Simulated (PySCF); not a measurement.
# C₄H₁₃NSi₂: runs on many settings, part 2 of 2

PySCF 2.14.0. Atoms count from 0. Earlier steps stand in the parts before.

**6. Indirect couplings: PBE0/3-21G**

What the job is given:

```
{"job": {"kind": "j", "xc": "PBE0", "basis": "3-21G"}, "charge": 0, "multiplicity": 1}
Si     2.996871     0.228446    -0.933539
C      1.647928    -0.928378    -0.282952
Si     0.311163    -0.042868     0.726952
C     -1.307712    -0.993001     1.050512
C     -2.292708    -0.377449     0.058671
C     -1.933915     1.096765    -0.101189
N     -0.491759     1.141574    -0.225407
H      3.637759     0.910825     0.193742
H      2.434468     1.229497    -1.842285
H      4.012837    -0.543311    -1.659293
H      1.198726    -1.460539    -1.120479
H      2.108517    -1.685212     0.349856
H      0.879741     0.440002     2.002227
H     -1.250431    -2.070896     0.920310
H     -1.647221    -0.811771     2.069524
H     -2.176072    -0.865157    -0.910277
H     -3.329782    -0.493497     0.378223
H     -2.284540     1.665813     0.772262
H     -2.401787     1.523651    -0.994212
H     -0.117232     2.046186    -0.455681
```

With the program's defaults for keys left out, this is: PBE0/3-21G indirect spin-spin coupling, non-relativistic, gas phase.

Output:

```text
coarse grid: 16720 points
cycle   1  E = -789.1837069363  dE =  1.574e-01  |g| = 4.734e-01  |ddm| = 3.995e+00
cycle   2  E = -789.1605784442  dE =  2.313e-02  |g| = 5.650e-01  |ddm| = 1.204e+00
cycle   3  E = -789.2389228539  dE = -7.834e-02  |g| = 4.389e-02  |ddm| = 7.031e-01
cycle   4  E = -789.2392159042  dE = -2.931e-04  |g| = 2.652e-02  |ddm| = 8.038e-02
cycle   5  E = -789.2393809197  dE = -1.650e-04  |g| = 2.593e-03  |ddm| = 3.196e-02
cycle   6  E = -789.2393830368  dE = -2.117e-06  |g| = 8.090e-04  |ddm| = 5.414e-03
final grid: 149512 points
cycle   7  E = -789.2746751293  dE = -2.332e-05  |g| = 6.755e-03  |ddm| = 1.857e-02
cycle   8  E = -789.2746709713  dE =  4.158e-06  |g| = 7.976e-03  |ddm| = 1.724e-02
cycle   9  E = -789.2746870610  dE = -1.609e-05  |g| = 4.970e-04  |ddm| = 9.441e-03
cycle  10  E = -789.2746871179  dE = -5.690e-08  |g| = 1.631e-04  |ddm| = 7.333e-04
cycle  11  E = -789.2746871232  dE = -5.294e-09  |g| = 4.202e-05  |ddm| = 2.062e-04
cycle  12  E = -789.2746871237  dE = -4.738e-10  |g| = 1.063e-05  |ddm| = 6.464e-05
converged SCF energy = -789.2746871237

Indirect spin-spin couplings (Hz)
  i      j    bonds     total        FC       PSO       DSO        SD
  0 Si   1 C    1    -30.409   -30.627     1.192    -0.090    -0.884
  0 Si   2 Si   2     -3.372    -3.283     0.029     0.010    -0.129
  0 Si   3 C    3     -2.738    -2.736    -0.013     0.038    -0.027
  0 Si   6 N    3      0.177     0.185    -0.009     0.007    -0.006
  0 Si   7 H    1   -112.228  -112.391     0.589    -0.256    -0.170
  0 Si   8 H    1   -115.285  -115.454     0.613    -0.264    -0.181
  0 Si   9 H    1   -114.696  -114.901     0.603    -0.234    -0.165
  0 Si  10 H    2      6.722     6.633     0.128     0.078    -0.116
  0 Si  11 H    2      6.901     6.804     0.130     0.085    -0.118
  0 Si  12 H    3     -0.345    -0.361    -0.035     0.013     0.037
  0 Si  13 H    4      0.248     0.243    -0.063     0.121    -0.054
  0 Si  16 H    5     -0.395    -0.484    -0.077     0.165     0.001
  1 C    2 Si   1    -34.849   -35.431     1.456    -0.126    -0.748
  1 C    3 C    2      0.381     0.412    -0.027    -0.004         -
  1 C    4 C    3      0.235     0.250     0.006    -0.020         -
  1 C    5 C    3      0.959     1.022    -0.009    -0.053         -
  1 C    6 N    2     -5.163    -5.122     0.002    -0.004    -0.040
  1 C    7 H    2      1.663     1.754     0.045    -0.137         -
  1 C    8 H    2      1.096     1.190     0.056    -0.149         -
  1 C    9 H    2     -0.356    -0.249     0.055    -0.163         -
  1 C   10 H    1     97.795    95.211     1.542     1.042         -
  1 C   11 H    1     91.185    88.457     1.694     1.034         -
  1 C   12 H    2     13.483    13.640    -0.054    -0.102         -
  1 C   13 H    3      0.694     0.617    -0.029     0.106         -
  1 C   14 H    3      1.735     1.961     0.057    -0.282         -
  1 C   16 H    4     -0.201    -0.047     0.103    -0.257         -
  1 C   17 H    4      0.920     1.130     0.092    -0.302         -
  1 C   18 H    4     -0.405    -0.276     0.072    -0.201         -
  1 C   19 H    3     -1.045    -0.987     0.074    -0.131         -
  2 Si   3 C    1    -40.449   -40.471     1.087    -0.124    -0.941
  2 Si   4 C    2      0.706     0.533     0.148    -0.022     0.048
  2 Si   5 C    2     -3.090    -3.379     0.258    -0.003     0.033
  2 Si   6 N    1     12.437    14.185    -1.953     0.058     0.147
  2 Si   7 H    3     -1.045    -1.109     0.087    -0.065     0.042
  2 Si   8 H    3     -0.608    -0.620     0.011    -0.024     0.025
  2 Si   9 H    3     -5.941    -6.122    -0.020     0.216    -0.015
  2 Si  10 H    2      6.832     6.595     0.322    -0.018    -0.067
  2 Si  11 H    2      5.546     5.363     0.326    -0.030    -0.112
  2 Si  12 H    1   -116.294  -116.951     1.331    -0.491    -0.182
  2 Si  13 H    2      4.130     4.127     0.167     0.046    -0.209
  2 Si  14 H    2      4.985     4.729     0.311     0.002    -0.058
  2 Si  15 H    3     -0.342    -0.402    -0.018     0.020     0.058
  2 Si  16 H    3     -6.522    -6.681    -0.154     0.273     0.039
  2 Si  17 H    3      0.501     0.332     0.044     0.077     0.048
  2 Si  18 H    3     -6.247    -6.415    -0.133     0.314    -0.013
  2 Si  19 H    2     -2.364    -3.066     0.579     0.290    -0.167
  3 C    4 C    1     27.092    26.922    -0.075     0.246         -
  3 C    5 C    2     -0.346    -0.256    -0.134     0.044         -
  3 C    6 N    2     -3.600    -3.632     0.045    -0.014     0.001
  3 C    7 H    4     -0.279    -0.130     0.034    -0.183         -
  3 C    8 H    4     -0.265    -0.133     0.038    -0.170         -
  3 C    9 H    4      0.971     1.125     0.040    -0.194         -
  3 C   10 H    3      1.164     1.119    -0.045     0.089         -
  3 C   11 H    3      0.051     0.065     0.004    -0.018         -
  3 C   12 H    2      4.763     4.938    -0.070    -0.106         -
  3 C   13 H    1    100.153    97.835     1.293     1.025         -
  3 C   14 H    1     96.205    93.810     1.344     1.051         -
  3 C   15 H    2     -3.194    -3.281     0.094    -0.006         -
  3 C   16 H    2     -3.457    -3.510     0.150    -0.097         -
  3 C   17 H    3      1.657     1.608     0.031     0.018         -
  3 C   18 H    3      6.880     7.112     0.174    -0.406         -
  3 C   19 H    3      3.476     3.856     0.162    -0.542         -
  4 C    5 C    1     31.261    31.243    -0.232     0.250         -
  4 C    6 N    2     -2.080    -2.152     0.073    -0.023     0.022
  4 C   11 H    4     -0.214    -0.087     0.064    -0.191         -
  4 C   12 H    3      0.589     0.841     0.074    -0.326         -
  4 C   13 H    2     -3.898    -3.976     0.130    -0.052         -
  4 C   14 H    2     -3.739    -3.791     0.082    -0.030         -
  4 C   15 H    1    104.254   102.246     0.943     1.065         -
  4 C   16 H    1    103.068   101.080     0.984     1.004         -
  4 C   17 H    2     -2.480    -2.484     0.038    -0.034         -
  4 C   18 H    2     -3.477    -3.468     0.066    -0.074         -
  4 C   19 H    3      6.269     6.622     0.201    -0.553         -
  5 C    6 N    1     -7.141    -6.669    -0.012    -0.120    -0.339
  5 C    9 H    5     -0.206    -0.042     0.046    -0.210         -
  5 C   10 H    4     -0.200    -0.126     0.026    -0.099         -
  5 C   12 H    3      0.265     0.489     0.011    -0.235         -
  5 C   13 H    3      6.385     6.616     0.158    -0.389         -
  5 C   14 H    3      0.188     0.224    -0.013    -0.024         -
  5 C   15 H    2     -4.422    -4.439     0.006     0.011         -
  5 C   16 H    2     -1.371    -1.384     0.068    -0.055         -
  5 C   17 H    1    104.237   102.470     0.663     1.104         -
  5 C   18 H    1    105.538   103.834     0.640     1.064         -
  5 C   19 H    2     -0.103    -0.019     0.212    -0.297         -
  6 N    8 H    4     -0.153    -0.047     0.002    -0.119     0.011
  6 N    9 H    4      0.221     0.153    -0.019     0.084     0.003
  6 N   10 H    3      0.075     0.139    -0.008    -0.024    -0.032
  6 N   11 H    3     -2.782    -2.936    -0.001     0.151     0.003
  6 N   12 H    2     -1.125    -1.230     0.007     0.095     0.003
  6 N   13 H    3     -0.812    -0.912    -0.047     0.138     0.010
  6 N   14 H    3     -0.062    -0.128    -0.034     0.080     0.020
  6 N   15 H    3     -0.341    -0.303    -0.009    -0.037     0.007
  6 N   16 H    3     -4.307    -4.412    -0.058     0.163     0.000
  6 N   17 H    2      0.284     0.321    -0.081     0.015     0.029
  6 N   18 H    2     -0.746    -0.617    -0.137     0.010    -0.003
  6 N   19 H    1    -56.321   -53.383    -2.378    -0.560    -0.000
  7 H    8 H    2     -2.864    -1.200     0.125    -1.789         -
  7 H    9 H    2     -3.279    -1.565     0.145    -1.859         -
  7 H   10 H    3      6.542     8.296     0.450    -2.204         -
  7 H   11 H    3      0.782     0.989     0.046    -0.253         -
  7 H   12 H    4      0.644    -0.085    -0.224     0.953         -
  7 H   13 H    5     -0.506     0.008     0.181    -0.695         -
  7 H   14 H    5     -0.459    -0.026     0.159    -0.592         -
  7 H   15 H    6     -0.516    -0.000     0.165    -0.681         -
  7 H   16 H    6     -0.521     0.006     0.277    -0.804         -
  7 H   17 H    6     -0.346    -0.000     0.142    -0.487         -
  7 H   18 H    6     -0.462    -0.002     0.194    -0.655         -
  7 H   19 H    5      0.203     0.005    -0.151     0.348         -
  8 H    9 H    2     -2.841    -1.158     0.134    -1.816         -
  8 H   10 H    3      0.958     1.180     0.015    -0.237         -
  8 H   11 H    3      6.543     8.318     0.451    -2.227         -
  8 H   12 H    4     -0.555    -0.054     0.066    -0.567         -
  8 H   13 H    5     -0.482     0.004     0.193    -0.680         -
  8 H   14 H    5     -0.627    -0.013     0.266    -0.881         -
  8 H   16 H    6     -0.400    -0.009     0.285    -0.676         -
  8 H   17 H    6     -0.280    -0.005     0.216    -0.491         -
  8 H   19 H    5      1.365     0.100    -0.471     1.736         -
  9 H   10 H    3      1.376     1.573     0.014    -0.211         -
  9 H   11 H    3      1.965     2.147     0.028    -0.211         -
  9 H   12 H    4     -1.203    -0.325     0.158    -1.037         -
  9 H   13 H    5     -0.486    -0.098     0.130    -0.518         -
  9 H   14 H    5     -0.512     0.134     0.234    -0.881         -
  9 H   15 H    6     -0.312    -0.002     0.058    -0.368         -
  9 H   16 H    6     -0.267     0.252     0.248    -0.768         -
  9 H   17 H    6     -0.656    -0.007     0.235    -0.883         -
  9 H   18 H    6     -0.510    -0.007     0.155    -0.658         -
  9 H   19 H    5     -0.719     0.031     0.088    -0.838         -
 10 H   11 H    2    -14.139   -13.689     1.037    -1.488         -
 10 H   12 H    3      3.957     5.609     0.431    -2.083         -
 10 H   13 H    4      0.424    -0.119    -0.319     0.862         -
 10 H   14 H    4     -0.831    -0.091     0.383    -1.124         -
 10 H   15 H    5      0.808     0.009    -0.485     1.284         -
 10 H   16 H    5     -0.323     0.057     0.316    -0.696         -
 10 H   17 H    5     -0.657     0.047     0.411    -1.114         -
 10 H   18 H    5     -0.228     0.000     0.134    -0.362         -
 10 H   19 H    4     -0.525     0.045     0.255    -0.825         -
 11 H   12 H    3     -0.090    -0.121    -0.079     0.109         -
 11 H   13 H    4      0.290    -0.060    -0.213     0.562         -
 11 H   14 H    4     -0.611    -0.150     0.179    -0.640         -
 11 H   15 H    5     -0.293     0.016     0.124    -0.432         -
 11 H   16 H    5     -0.526     0.087     0.389    -1.002         -
 11 H   17 H    5     -0.722     0.089     0.378    -1.189         -
 11 H   18 H    5     -0.709     0.070     0.408    -1.188         -
 11 H   19 H    4     -1.256    -0.143     0.442    -1.555         -
 12 H   13 H    3     -0.493     0.507     0.279    -1.279         -
 12 H   14 H    3      2.722     2.387    -0.260     0.595         -
 12 H   15 H    4     -1.450    -0.117     0.433    -1.766         -
 12 H   16 H    4     -0.890    -0.041     0.419    -1.268         -
 12 H   17 H    4      0.267     0.393    -0.076    -0.050         -
 12 H   18 H    4     -0.560     0.549     0.497    -1.607         -
 12 H   19 H    3     -0.941    -0.350     0.097    -0.688         -
 13 H   14 H    2    -14.728   -13.999     0.981    -1.710         -
 13 H   15 H    3      5.861     5.640    -0.205     0.425         -
 13 H   16 H    3      0.327     0.864     0.324    -0.861         -
 13 H   17 H    4     -1.415    -0.460     0.707    -1.663         -
 13 H   18 H    4     -0.624     0.298     0.749    -1.671         -
 13 H   19 H    4     -1.652    -0.172     0.729    -2.209         -
 14 H   15 H    3      8.101     9.553     0.982    -2.434         -
 14 H   16 H    3      6.219     6.128    -0.160     0.250         -
 14 H   17 H    4      0.353    -0.088    -0.342     0.783         -
 14 H   18 H    4     -1.413    -0.475     0.712    -1.650         -
 14 H   19 H    4     -1.186     0.030     0.589    -1.804         -
 15 H   16 H    2    -12.938   -12.049     0.969    -1.858         -
 15 H   17 H    3      7.143     8.624     1.038    -2.519         -
 15 H   18 H    3      4.923     4.784    -0.133     0.272         -
 15 H   19 H    4     -1.493    -0.373     0.613    -1.733         -
 16 H   17 H    3      3.128     3.054    -0.073     0.147         -
 16 H   18 H    3      0.354     0.733     0.279    -0.658         -
 16 H   19 H    4     -0.387     0.843     0.877    -2.107         -
 17 H   18 H    2     -9.697    -8.879     0.927    -1.745         -
 17 H   19 H    3     -0.320     0.216     0.268    -0.804         -
 18 H   19 H    3      1.879     2.063     0.125    -0.309         -
```

It took 25 s on 1 thread of Arm Neoverse V2, shared host; peak memory 0.67 GiB.

The basis is not made for couplings: without tight functions at the nuclei these values are rough.

A choice of the couplings up to four bonds, sorted by the number of bonds, with means over like pairs; isotopes 13C, 1H, 15N, 29Si:

| pair | bonds | J (Hz) | Fermi contact (Hz) | dihedral (°) |
| --- | --- | --- | --- | --- |
| Si2–H12 | 1 | -116.3 | -117.0 | – |
| Si0–H7 | 1 | -114.1 | -114.2 | – |
| C5–H18 | 1 | 105.5 | 103.8 | – |
| C4–H15 | 1 | 104.3 | 102.2 | – |
| C5–H17 | 1 | 104.2 | 102.5 | – |
| C4–H16 | 1 | 103.1 | 101.1 | – |
| C3–H13 | 1 | 100.2 | 97.8 | – |
| C1–H10 | 1 | 97.8 | 95.2 | – |
| C3–H14 | 1 | 96.2 | 93.8 | – |
| H13–H14 | 2 | -14.7 | -14.0 | – |
| H10–H11 | 2 | -14.1 | -13.7 | – |
| C1–H12 | 2 | 13.5 | 13.6 | – |
| H15–H16 | 2 | -12.9 | -12.0 | – |
| H17–H18 | 2 | -9.7 | -8.9 | – |
| Si0–H11 | 2 | 6.9 | 6.8 | – |
| Si2–H10 | 2 | 6.8 | 6.6 | – |
| Si0–H10 | 2 | 6.7 | 6.6 | – |
| Si2–H11 | 2 | 5.5 | 5.4 | – |
| H14–H15 | 3 | 8.1 | 9.6 | -159 |
| H15–H17 | 3 | 7.1 | 8.6 | 165 |
| C3–H18 | 3 | 6.9 | 7.1 | 164 |
| Si2–H16 | 3 | -6.5 | -6.7 | -156 |
| C5–H13 | 3 | 6.4 | 6.6 | -158 |
| C4–H19 | 3 | 6.3 | 6.6 | 173 |
| Si2–H18 | 3 | -6.2 | -6.4 | -155 |
| H14–H16 | 3 | 6.2 | 6.1 | -38 |
| H13–H15 | 3 | 5.9 | 5.6 | -40 |
| H13–H19 | 4 | -1.7 | -0.2 | – |
| H15–H19 | 4 | -1.5 | -0.4 | – |
| H12–H15 | 4 | -1.4 | -0.1 | – |
| H13–H17 | 4 | -1.4 | -0.5 | – |
| H14–H18 | 4 | -1.4 | -0.5 | – |
| H11–H19 | 4 | -1.3 | -0.1 | – |
| H14–H19 | 4 | -1.2 | 0.0 | – |

The spin-dipole term was solved for some atoms only; pairs without it lack that part.

Quadrupole couplings from the field gradients of the same density:

```csv
atom,isotope,eQq/h (MHz),η
N6,14N,-4.811,0.27
```

Shifts (PBE0/pcSseg-1, unscaled) and these couplings together give the proton spectrum at 600 MHz below.

1H NMR δ 5.02 (ddd, J = 4.0, 2.7, 1.4 Hz, 1H), 3.96 (t, J = 3.0 Hz, 3H), 3.37 (ddd, J = 9.7, 4.9, 1.4 Hz, 1H), 3.01 (m, 1H), 1.96 (m, 1H), 1.66 (m, 1H), 0.89 (m, 1H), 0.84 (m, 1H), 0.51 (br s, 1H), -0.18 (ddq, J = 14.1, 4.0, 3.0 Hz, 1H), -0.49 (dq, J = 14.1, 3.1 Hz, 1H).

**7. Run by run: NMR shifts**

Isotropic shieldings (ppm) of some atoms, chosen among heavy atoms and hydrogens apart, means over like atoms, with basis size and wall time:

| run | C5 | C1 | H7 | H19 | Si2 | Si0 | N6 | functions | time |
| --- | --- | --- | --- | --- | --- | --- | --- | --- | --- |
| PBE0/pcSseg-1 | 136.6 | 192.0 | 27.76 | 31.21 | 356.3 | 427.8 | 229.5 | 198 | 40 s |
| wB97X-D/6-31G in tetrahydrofuran | 156.1 | 209.2 | 29.66 | 33.19 | 435.6 | 502.1 | 252.8 | 97 | 30 s |
| OLYP/cc-pVDZ | 144.3 | 197.9 | 27.94 | 31.40 | 414.6 | 477.5 | 231.3 | 171 | 37 s |

**8. What came out**

What follows sums up all 2 parts.

| quantity | value |
| --- | --- |
| 13C shifts against TMS (PBE0/pcSseg-1) | 50.3, 28.4, 13.5, -5.1 ppm |
| 1H shifts against TMS (PBE0/pcSseg-1, means over atoms taken as alike) | 5.02, 3.96, 3.37, 3.01, 1.96, 1.66, 0.89, 0.84, 0.51, -0.18, -0.49 ppm |
| 29Si shifts against TMS (PBE0/pcSseg-1) | -7.1, -78.6 ppm |
| 15N shifts against NH3 (PBE0/pcSseg-1) | 38.3 ppm |
| surface potential, least and greatest | -0.94 V and 1.23 V |
| lowest singlet (PBE0/def2-SVPD) | 5.80 eV (214 nm), f = 0.005 |
| brightest single state of those computed | state 3, 6.37 eV, f = 0.057 |
| lowest triplet | 5.57 eV |
| largest coupling of the table (PBE0/3-21G) | 1J(Si,H) Si2–H12, -116.3 Hz |
| range of the shielding of Si2 | 356.3 to 435.6 ppm |

In words: Single values in the summary come from the first run of each kind that ended normally (PBE0/pcSseg-1; PBE0/def2-SVPD; PBE0/3-21G), which need not be the best level. The most deshielded carbon is C5 (sp3 CH2 bonded to N), at 50.3 ppm: pulled downfield by the heteroatom. At PBE0/pcSseg-1: Shielding is most anisotropic at Si2 (span 80 ppm, paramagnetic term -525 ppm). The lowest singlet, at 5.80 eV, is HOMO→LUMO 0.87 and is weak; of the 6 states computed, the strongest absorption comes from state 3 at 6.37 eV. The lowest triplet lies 0.24 eV below the lowest singlet (triplets in Tamm-Dancoff, singlets in full TDDFT). Of the pairs tabulated at PBE0/3-21G, Si2–H12 couples most strongly (-116.3 Hz; Fermi contact -117.0 Hz). Couplings across rotatable bonds belong to this one conformer; where others are populated, the observed values are averages. Across the 3 runs the shielding of Si2 moves most, between 356.3 (PBE0/pcSseg-1) and 435.6 ppm (wB97X-D/6-31G in tetrahydrofuran). Couplings from bases without tight functions are rough.
